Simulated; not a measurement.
# Br- + HCl (HBrCl−): an exchange reaction of three atoms

A grid of calculations on Br- + HCl (the system Br + ClH), charge −1, to see where the energy is lowest and how it rises around there.

Program: an electronic-structure code. Level of theory: RKS wB97X-V/def2-TZVPD. These are calculated values, not measurements.

**1. The part Br− alone, at the geometry typed**

Contents of input.yaml:

```yaml
crystal:
  periodic: [false, false, false]
  atoms:
    - { symbol: Br, position_ang: [0.0, 0.0, 0.0] }
total_charge: -1
basis:
  gaussian: { orbitals: def2-TZVPD }
hamiltonian:
  xc: { name: wB97X-V }
```

Launch:

```
> dft run input.yaml --threads 1 --pin off --max-ram 2560MiB --backend cpu --events-out ev --progress --plain --runs-dir out
```

Log:

```text
Warning: RAYON_NUM_THREADS=1 ignored (pool sized by the plan → 1); use --threads N
Engine: dft, aarch64-unknown-linux-gnu
Functional definition: wB97X-V
  parameter omega = 0.3/bohr
  parameter cx = 0.167
  parameter cx1 = 0.603
  parameter cx2 = 1.194
  parameter css0 = 0.556
  parameter css1 = -0.257
  parameter cos0 = 1.219
  parameter cos1 = -1.850
  parameter b = 6.0
  parameter c = 0.01
  exchange = spin_sum(e_x_unif_sr(omega)*poly(b97_u_x, 1 - cx, cx1, cx2)) + cx*exact_x_sr(omega) + exact_x_lr(omega)
  correlation = spin_sum(e_c_pw_same_spin*poly(b97_u_same, css0, css1))
      + integral(e_c_pw_opposite_spin*poly(b97_u_opposite, cos0, cos1)) + vv10(b, c)
456 factors; their error is unknown
77 factors; integrals over basis functions are off by at most 8.1e-5 eV
mean field evaluation 1: about -70041.3798 eV, gradient 2.4e1 eV
mean field evaluation 2: about -70041.6267 eV, gradient 2.0e1 eV
mean field evaluation 4: about -70041.9321 eV, gradient 7.4e-2 eV
mean field evaluation 8: about -70042.1493 eV, gradient 6.1e-4 eV
mean field -70042.14933666 eV, -2574.0015118483 hartree, gradient 2.0e-5 eV, S^2 0.000000; 0 other end points of the search recorded, 0 dependent functions left out
reference -70042.14933519 eV, -2574.0015117944 hartree; 18, 18 occupied and 39, 39 virtual orbitals, 456 factors
Total energy: -70042.14933519 eV, -2574.0015117944 hartree
```

It took 1.4 s on 1 thread of Arm Neoverse V1, shared host; peak memory 0.11 GiB.

**2. Reference: HCl by itself, as typed**

Contents of input.yaml:

```yaml
crystal:
  periodic: [false, false, false]
  atoms:
    - { symbol: H, position_ang: [0.0, 0.0, 0.0] }
    - { symbol: Cl, position_ang: [1.33, 0.0, 0.0] }
basis:
  gaussian: { orbitals: def2-TZVPD }
hamiltonian:
  xc: { name: wB97X-V }
output:
  forces: true
relax:
  f_tol: 0.003
  max_steps: 120
```

Launch:

```
> dft run input.yaml --threads 1 --pin off --max-ram 2560MiB --backend cpu --events-out ev --progress --plain --runs-dir out
```

Log (excerpt; [...] marks lines left out):

```text
Warning: RAYON_NUM_THREADS=1 ignored (pool sized by the plan → 1); use --threads N
[...]
[... 1 set-up line as earlier in the session ...]
[...]
      + integral(e_c_pw_opposite_spin*poly(b97_u_opposite, cos0, cos1)) + vv10(b, c)
340 factors; their error is unknown
112 factors; integrals over basis functions are off by at most 3.9e-5 eV
[...]
mean field -12537.58622018 eV, -460.7477953104 hartree, gradient 4.9e-6 eV, S^2 0.000000; 0 other end points of the search recorded, 0 dependent functions left out
[...]
reference -12537.58621801 eV, -460.7477952307 hartree; 9, 9 occupied and 46, 46 virtual orbitals, 340 factors
relax step   1: F+E_penalty+E_count = -12537.58622018 eV  Δ(F+E_penalty+E_count) = +0.000e0 eV  max|allowed force component| = 1.510e0 eV/Å  Δτ_max = 0.0000 Å  (25 SCF iters, accepted)
[...]
relax step   4: F+E_penalty+E_count = -12537.62779185 eV  Δ(F+E_penalty+E_count) = -3.718e-5 eV  max|allowed force component| = 1.847e-2 eV/Å  Δτ_max = 0.0011 Å  (22 SCF iters, accepted)
[...]
relax step   5: F+E_penalty+E_count = -12537.62779703 eV  Δ(F+E_penalty+E_count) = -5.177e-6 eV  max|allowed force component| = 1.025e-5 eV/Å  Δτ_max = 0.0003 Å  (18 SCF iters, accepted)
340 factors; their error is unknown
112 factors; integrals over basis functions are off by at most 3.8e-5 eV
mean field -12537.62779703 eV, -460.7493232316 hartree, gradient 3.9e-5 eV, S^2 0.000000; 1 other end points of the search recorded, 0 dependent functions left out
[...]
reference -12537.62779489 eV, -460.7493231528 hartree; 9, 9 occupied and 46, 46 virtual orbitals, 340 factors
Total energy: -12537.62779489 eV, -460.7493231528 hartree
Atom 0 at     0.026276    -0.000000     0.000000 Å, force     0.000010    -0.000000     0.000000 eV/Å
Atom 1 at     1.303724     0.000000    -0.000000 Å, force    -0.000010     0.000000    -0.000000 eV/Å
Dipole moment:    -0.236621     0.000000     0.000000 e Å
```

It took 8.5 s on 1 thread of Arm Neoverse V1, shared host; peak memory 0.1 GiB.

Along the way:

```tsv
step	energy from step 1 (eV)	largest force component (eV/Å)
1	0.0000	1.5103
2	-0.0357	0.6016
3	-0.0415	0.0531
4	-0.0416	0.0185
5	-0.0416	0.0000
```

The bond:

```tsv
bond	before (Å)	after (Å)	change (Å)
H1–Cl2	1.330	1.277	-0.053
```

**3. Plan of the scan**

- distance Br1–H2: 9 values from 1.208 to 3.608 Å
- distance H2–Cl3: 9 values from 1.064 to 3.464 Å

Nothing else is relaxed (the angle Br1–H2–Cl3 is fixed at 120 degrees). Energies count from Br with charge -1 far from the relaxed HCl (each part in its own basis). Points are written as (first, second).

Of the runs on the grid, 3 are shown in the steps below; the others differ only in the two coordinates.

**4. Point (3.608 Å, 1.735 Å)**

Contents of input.yaml:

```yaml
crystal:
  periodic: [false, false, false]
  atoms:
    - { symbol: Br, position_ang: [-3.608, 0.0, 0.0] }
    - { symbol: H, position_ang: [0.0, 0.0, 0.0] }
    - { symbol: Cl, position_ang: [0.8675, 1.502554, 0.0] }
total_charge: -1
basis:
  gaussian: { orbitals: def2-TZVPD }
hamiltonian:
  xc: { name: wB97X-V }
output:
  forces: true
```

Launch:

```
> dft run input.yaml --threads 1 --pin off --max-ram 2560MiB --backend cpu --events-out ev --progress --plain --runs-dir out
```

Log (excerpt; [...] marks lines left out):

```text
Warning: RAYON_NUM_THREADS=1 ignored (pool sized by the plan → 1); use --threads N
[...]
[... 1 set-up line as earlier in the session ...]
[...]
      + integral(e_c_pw_opposite_spin*poly(b97_u_opposite, cos0, cos1)) + vv10(b, c)
796 factors; their error is unknown
168 factors; integrals over basis functions are off by at most 1.2e-4 eV
[...]
mean field -82578.42443483 eV, -3034.7011243136 hartree, gradient 3.5e-5 eV, S^2 0.000000; 0 other end points of the search recorded, 0 dependent functions left out
[...]
reference -82578.42443211 eV, -3034.7011242137 hartree; 27, 27 occupied and 85, 85 virtual orbitals, 796 factors
Total energy: -82578.42443211 eV, -3034.7011242137 hartree
Atom 0 at    -3.608000     0.000000     0.000000 Å, force     0.269036    -0.080041     0.000000 eV/Å
Atom 1 at     0.000000     0.000000     0.000000 Å, force     1.956254     4.267261     0.000000 eV/Å
Atom 2 at     0.867500     1.502554     0.000000 Å, force    -2.225290    -4.187219    -0.000000 eV/Å
Dipole moment:     1.014677     0.115791    -0.000000 e Å
```

Run time: 8 s. Hardware: 1 thread of Arm Neoverse V1, shared host; peak memory 0.24 GiB.

Energy on the map's scale: 31 kcal/mol.

**5. Grid point (2.859 Å, 1.225 Å)**

Contents of input.yaml:

```yaml
crystal:
  periodic: [false, false, false]
  atoms:
    - { symbol: Br, position_ang: [-2.859, 0.0, 0.0] }
    - { symbol: H, position_ang: [0.0, 0.0, 0.0] }
    - { symbol: Cl, position_ang: [0.6125, 1.060881, 0.0] }
total_charge: -1
basis:
  gaussian: { orbitals: def2-TZVPD }
hamiltonian:
  xc: { name: wB97X-V }
output:
  forces: true
```

Launch:

```
> dft run input.yaml --threads 1 --pin off --max-ram 2560MiB --backend cpu --events-out ev --progress --plain --runs-dir out
```

Log (excerpt; [...] marks lines left out):

```text
Warning: RAYON_NUM_THREADS=1 ignored (pool sized by the plan → 1); use --threads N
[...]
[... 1 set-up line as earlier in the session ...]
[...]
      + integral(e_c_pw_opposite_spin*poly(b97_u_opposite, cos0, cos1)) + vv10(b, c)
796 factors; their error is unknown
168 factors; integrals over basis functions are off by at most 1.1e-4 eV
[...]
mean field -82580.03633276 eV, -3034.7603604697 hartree, gradient 3.7e-5 eV, S^2 0.000000; 0 other end points of the search recorded, 0 dependent functions left out
[...]
reference -82580.03633032 eV, -3034.7603603802 hartree; 27, 27 occupied and 85, 85 virtual orbitals, 796 factors
Total energy: -82580.03633032 eV, -3034.7603603802 hartree
Atom 0 at    -2.859000     0.000000     0.000000 Å, force     0.036121    -0.159199    -0.000000 eV/Å
Atom 1 at     0.000000     0.000000     0.000000 Å, force    -1.583906    -1.778545     0.000000 eV/Å
Atom 2 at     0.612500     1.060881     0.000000 Å, force     1.547785     1.937744    -0.000000 eV/Å
Dipole moment:     0.793347     0.128151    -0.000000 e Å
```

Run time: 8.3 s. Hardware: 1 thread of Arm Neoverse V1, shared host; peak memory 0.24 GiB.

Energy on the map's scale: −6 kcal/mol.

**6. Point (2.511 Å, 1.225 Å)**

Edit input.yaml of step 5 so:

```diff
@@ -3,3 +3,3 @@
   atoms:
-    - { symbol: Br, position_ang: [-2.859, 0.0, 0.0] }
+    - { symbol: Br, position_ang: [-2.511, 0.0, 0.0] }
     - { symbol: H, position_ang: [0.0, 0.0, 0.0] }
```

Launch:

```
> dft run input.yaml --threads 1 --pin off --max-ram 2560MiB --backend cpu --events-out ev --progress --plain --runs-dir out
```

Log (excerpt; [...] marks lines left out):

```text
Warning: RAYON_NUM_THREADS=1 ignored (pool sized by the plan → 1); use --threads N
[...]
[... 1 set-up line as earlier in the session ...]
[...]
      + integral(e_c_pw_opposite_spin*poly(b97_u_opposite, cos0, cos1)) + vv10(b, c)
796 factors; their error is unknown
167 factors; integrals over basis functions are off by at most 1.1e-4 eV
[...]
mean field -82579.99641218 eV, -3034.7588934158 hartree, gradient 8.0e-5 eV, S^2 0.000000; 0 other end points of the search recorded, 0 dependent functions left out
[...]
reference -82579.99640982 eV, -3034.7588933290 hartree; 27, 27 occupied and 85, 85 virtual orbitals, 796 factors
Total energy: -82579.99640982 eV, -3034.7588933290 hartree
Atom 0 at    -2.511000     0.000000     0.000000 Å, force    -0.337746    -0.326040    -0.000000 eV/Å
Atom 1 at     0.000000     0.000000     0.000000 Å, force    -1.687546    -1.845252     0.000000 eV/Å
Atom 2 at     0.612500     1.060881     0.000000 Å, force     2.025291     2.171292    -0.000000 eV/Å
Dipole moment:     0.627992     0.120419    -0.000000 e Å
```

It took 8.4 s on 1 thread of Arm Neoverse V1, shared host; peak memory 0.25 GiB.

On the map this point reads −5 kcal/mol.

**7. Energy over the grid**

81 points were computed. Energies in kcal/mol, from Br with charge -1 far from the relaxed HCl (each part in its own basis):

```tsv
distance H2–Cl3 (Å) ↓, distance Br1–H2 (Å) →	1.208	1.369	1.604	1.879	2.183	2.511	2.859	3.226	3.608
3.464	25	6	12	37	65	89	107	120	130
3.082	24	4	10	33	60	83	100	112	121
2.715	23	3	8	29	53	73	89	100	107
2.367	25	3	5	23	43	60	73	82	88
2.039	34	8	4	15	29	42	51	58	62
1.735	58	23	7	7	12	19	24	28	31
1.460	109	57	20	3	−2	−2	−1	1	3
1.225	196	118	53	17	1	−5	−6	−5	−4
1.064	296	196	108	57	32	23	21	21	22
```

The largest force on an atom (eV/Å) at each point:

```csv
"distance H2–Cl3 (Å) ↓, distance Br1–H2 (Å) →",1.208,1.369,1.604,1.879,2.183,2.511,2.859,3.226,3.608
3.464,9.8,1.6,3.1,4.2,3.7,2.7,1.9,1.3,1.0
3.082,9.9,1.7,2.9,4.0,3.5,2.5,1.8,1.4,1.3
2.715,10.0,1.9,2.7,3.7,3.1,2.3,1.8,1.8,1.9
2.367,10.5,2.4,2.5,3.2,2.8,2.4,2.4,2.7,2.9
2.039,11.6,3.6,2.1,2.8,2.8,3.0,3.4,3.8,4.0
1.735,14.4,6.2,1.9,2.6,3.1,3.7,4.2,4.5,4.7
1.460,19.8,10.9,4.9,2.0,2.5,2.9,3.2,3.4,3.6
1.225,27.8,17.3,10.7,6.4,4.1,3.0,2.5,2.3,2.2
1.064,35.8,28.9,21.6,17.0,14.8,13.8,13.4,13.2,13.2
```


**8. Summary of results**

```
                       quantity                                                                             value
                   lowest point                                                   (2.859 Å, 1.225 Å), −6 kcal/mol
         highest computed point                                 (1.208 Å, 1.064 Å), 302 kcal/mol above the lowest
largest force on an atom (eV/Å)  1.0 at (3.608 Å, 3.464 Å) to 35.8 at (1.208 Å, 1.064 Å); 2.5 at the lowest point
        time for the whole task                                                   12 min on 1 thread, shared host
```

**Reading.** The lowest computed point is at (2.859 Å, 1.225 Å), −6 kcal/mol from Br with charge -1 far from the relaxed HCl (each part in its own basis). There is a further well near (1.369 Å, 2.715 Å) (9 kcal/mol above the lowest at that grid point). The highest computed point, (1.208 Å, 1.064 Å), lies 302 kcal/mol above the lowest. Two valleys reach the map's edge, at (1.369 Å, 3.464 Å) and at (3.608 Å, 1.225 Å). Round the minimum the valley is somewhat tilted: raising distance Br1–H2 shifts the best value of distance H2–Cl3 downwards (coupling k₁₂/√(k₁₁k₂₂) about 0.3). 
